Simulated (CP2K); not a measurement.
# GFN2-xTB run of C2H7BBrO− (SMILES COC[BH2-]Br)

Aim: the energy change on altering one bond length of C2H7BBrO− at GFN2-xTB, from 2 runs. 

Program for the calculation: CP2K 2026.2.

1 further run of the same task is left out (set aside as unsound or not needed).

### Step 1. The molecule

The species is C2H7BBrO− (12 atoms), meant as a singlet with charge -1. SMILES: `COC[BH2-]Br`. Geometry: relaxed at GFN2-xTB. This is one conformer, not always the lowest.

Bond lengths: C1–O2 1.387 Å, O2–C3 1.428 Å, C3–B4 1.639 Å, B4–Br5 2.021 Å, C1–H6 1.092 Å, C1–H7 1.105 Å, C1–H8 1.103 Å, C3–H9 1.110 Å, C3–H10 1.107 Å, B4–H11 1.203 Å, B4–H12 1.211 Å. Some angles: C1–O2–C3 112.9°, O2–C3–B4 113.1°, C3–B4–Br5 109.2°, O2–C1–H6 107.7°, O2–C1–H7 111.7°, O2–C1–H8 111.8°, O2–C3–H9 108.2°, O2–C3–H10 108.3°, B4–C3–H9 109.4°, B4–C3–H10 111.8°.

### Step 2. A single-point energy at GFN2-xTB

Input file qs.inp:

```
&FORCE_EVAL
 METHOD Quickstep
 &DFT
  CHARGE -1
  &QS
   METHOD XTB
   EPS_DEFAULT 1.0E-10
   &XTB
    GFN_TYPE TBLITE
    &TBLITE
     METHOD GFN2
    &END TBLITE
    CHECK_ATOMIC_CHARGES F
   &END XTB
  &END QS
  &POISSON
   PERIODIC NONE
   POISSON_SOLVER ANALYTIC
  &END POISSON
  &SCF
   SCF_GUESS ATOMIC
   EPS_SCF 1.0E-06
   MAX_SCF 150
   ADDED_MOS 2
   &DIAGONALIZATION
    ALGORITHM STANDARD
   &END DIAGONALIZATION
   &MIXING
    METHOD DIRECT_P_MIXING
    ALPHA 0.4
   &END MIXING
   &SMEAR ON
    METHOD FERMI_DIRAC
    ELECTRONIC_TEMPERATURE [K] 300
   &END SMEAR
  &END SCF
  # extra output
  &PRINT
   &MOMENTS
    PERIODIC F
    REFERENCE COM
    MAX_MOMENT 1
   &END MOMENTS
   &MO ON
    ENERGIES T
    OCCUPATION_NUMBERS T
    NDIGITS 6
    &EACH
     QS_SCF 0
    &END EACH
    ADD_LAST NUMERIC
   &END MO
   &HIRSHFELD OFF
   &END HIRSHFELD
  &END PRINT
 &END DFT
 &SUBSYS
  &CELL
   ABC 13 14.6 12.9
   PERIODIC NONE
  &END CELL
  &COORD
   C     -0.700790     1.668350     0.733960
   O     -0.591660     0.288370     0.650470
   C      0.399940    -0.135560    -0.285040
   B      0.533570    -1.765840    -0.387650
   Br    -1.034930    -2.495770    -1.432680
   H     -1.489860     1.896840     1.453960
   H      0.242470     2.132520     1.073170
   H     -0.962770     2.117790    -0.239000
   H      1.374820     0.295170     0.023920
   H      0.169100     0.320640    -1.267290
   H      0.528290    -2.289030     0.695140
   H      1.531810    -2.033490    -1.018960
  &END COORD
  &TOPOLOGY
   &CENTER_COORDINATES
   &END CENTER_COORDINATES
  &END TOPOLOGY
 &END SUBSYS
&END FORCE_EVAL

&GLOBAL
 PROJECT qs
 RUN_TYPE ENERGY
 PRINT_LEVEL MEDIUM
&END GLOBAL
```

Run with:

```
$ OMP_NUM_THREADS=1 cp2k.psmp -i qs.inp -o qs.out
```

Log (excerpt; [...] marks lines left out):

```text
CP2K| version string:                                       CP2K version 2026.2
[...]
 GLOBAL| Method name                                                        CP2K
[...]
 GLOBAL| Run type                                                         ENERGY
[...]
                             - Atoms:                                         12
[...]
                             - Spherical basis functions:                     32
[...]
 Number of electrons:                                                         32
[...]
  *** SCF run converged in    15 steps ***
[...]
  Fermi energy:                                                 0.07523195198853
[...]
 TB_DIPOLE| Moment [Debye]         -2.16644911       1.47770297      -0.84520038
 TB_DIPOLE| Derivative [a.u.]       0.00000000       0.00000000       0.00000000
[...]
 ENERGY| Total FORCE_EVAL ( QS ) energy [hartree]            -17.505464912293554
[...]
```

Wall time 0.48 s (1 thread of Arm Neoverse N1, shared host); peak memory 0.14 GiB.

### Step 3. The distorted shape at the same level

Input file calc.inp:

```
&GLOBAL
  PROJECT calc
  RUN_TYPE ENERGY
  PRINT_LEVEL MEDIUM
&END

&FORCE_EVAL
  METHOD QS
  &DFT
    CHARGE -1
    MULTIPLICITY 1
    &QS
      METHOD XTB
      EPS_DEFAULT 1.0E-10
      &XTB
        GFN_TYPE TBLITE
        &TBLITE
          METHOD GFN2
        &END
        CHECK_ATOMIC_CHARGES F
      &END
    &END
    &POISSON
      PERIODIC NONE
      POISSON_SOLVER ANALYTIC
    &END
    ! self-consistent field
    &SCF
      SCF_GUESS ATOMIC
      EPS_SCF 1.0E-06
      MAX_SCF 150
      ADDED_MOS 2
      &DIAGONALIZATION
        ALGORITHM STANDARD
      &END
      &MIXING
        METHOD DIRECT_P_MIXING
        ALPHA 0.4
      &END
      &SMEAR ON
        METHOD FERMI_DIRAC
        ELECTRONIC_TEMPERATURE [K] 300
      &END
    &END
    &PRINT
      &MOMENTS
        PERIODIC F
        REFERENCE COM
        MAX_MOMENT 1
      &END
      &MO ON
        ENERGIES T
        OCCUPATION_NUMBERS T
        NDIGITS 6
        &EACH
          QS_SCF 0
        &END
        ADD_LAST NUMERIC
      &END
      &HIRSHFELD OFF
      &END
    &END
  &END
  &SUBSYS
    &CELL
      ABC [angstrom] 13 14.7 12.9
      PERIODIC NONE
    &END
    &COORD
      C     -0.889457     1.575509     0.666113
      O     -0.780327     0.195529     0.582623
      C      0.211273    -0.228401    -0.352887
      B      0.344903    -1.858681    -0.455497
      Br    -1.223597    -2.588611    -1.500527
      H     -1.678527     1.803999     1.386113
      H      0.242470     2.132520     1.073170
      H     -1.151437     2.024949    -0.306847
      H      1.186153     0.202329    -0.043927
      H     -0.019567     0.227799    -1.335137
      H      0.339623    -2.381871     0.627293
      H      1.343143    -2.126331    -1.086807
    &END
    &TOPOLOGY
      &CENTER_COORDINATES
      &END
    &END
  &END
&END
```

Run with:

```
$ OMP_NUM_THREADS=1 cp2k.psmp -i calc.inp > calc.out 2>&1
```

Log (excerpt; [...] marks lines left out):

```text
CP2K| version string:                                       CP2K version 2026.2
[...]
 GLOBAL| Method name                                                        CP2K
[...]
 GLOBAL| Run type                                                         ENERGY
[...]
                             - Atoms:                                         12
[...]
                             - Spherical basis functions:                     32
[...]
 Number of electrons:                                                         32
[...]
  *** SCF run converged in    17 steps ***
[...]
  Fermi energy:                                                 0.01360529668713
[...]
 TB_DIPOLE| Moment [Debye]         -2.41690875       1.18422965      -1.02390367
 TB_DIPOLE| Derivative [a.u.]       0.00000000       0.00000000       0.00000000
[...]
 ENERGY| Total FORCE_EVAL ( QS ) energy [hartree]            -17.489748191973259
[...]
```

Wall time 0.49 s (1 thread of Arm Neoverse N1, shared host); peak memory 0.14 GiB.

### Step 4. Summary of results

At GFN2-xTB:

| quantity | value |
| --- | --- |
| first shape: total energy | -17.50546 Eh |
| first shape: HOMO energy | -5.35 eV |
| first shape: LUMO energy | 2.93 eV |
| first shape: HOMO–LUMO gap | 8.28 eV |
| distorted shape: total energy | -17.48975 Eh |
| distorted shape: HOMO energy | -5.40 eV |
| distorted shape: LUMO energy | 1.25 eV |
| distorted shape: HOMO–LUMO gap | 6.65 eV |
| energy change with the C1–H7 bond stretched from 1.105 to 1.326 Å | 0.428 eV |

What this shows: With the C1–H7 bond stretched from 1.105 to 1.326 Å the energy rises by 0.43 eV (41.3 kJ/mol). 
